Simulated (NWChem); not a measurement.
```tsv
	SMILES	formula	geometry optimised at
A	BrC(C)=C	C3H5Br	PBE0/def2-SVP
B	[CH3][Al]([NH2])[NH2]	CH7AlN2	PBE0/def2-SVP
C	C=C[Si@H](F)Cl	C2H4ClFSi	PBE0/def2-SVP
D	FC=C(F)F	C2HF3	PBE0/def2-SVP
```

Q: Rank by dipole moment, lowest first, as NWChem gives it at B3LYP/pcseg-1. Flexible species stand in one conformer each, which need not be the lowest.

A: B (0.66 D), D (1.24 D), A (1.58 D), C (2.45 D)
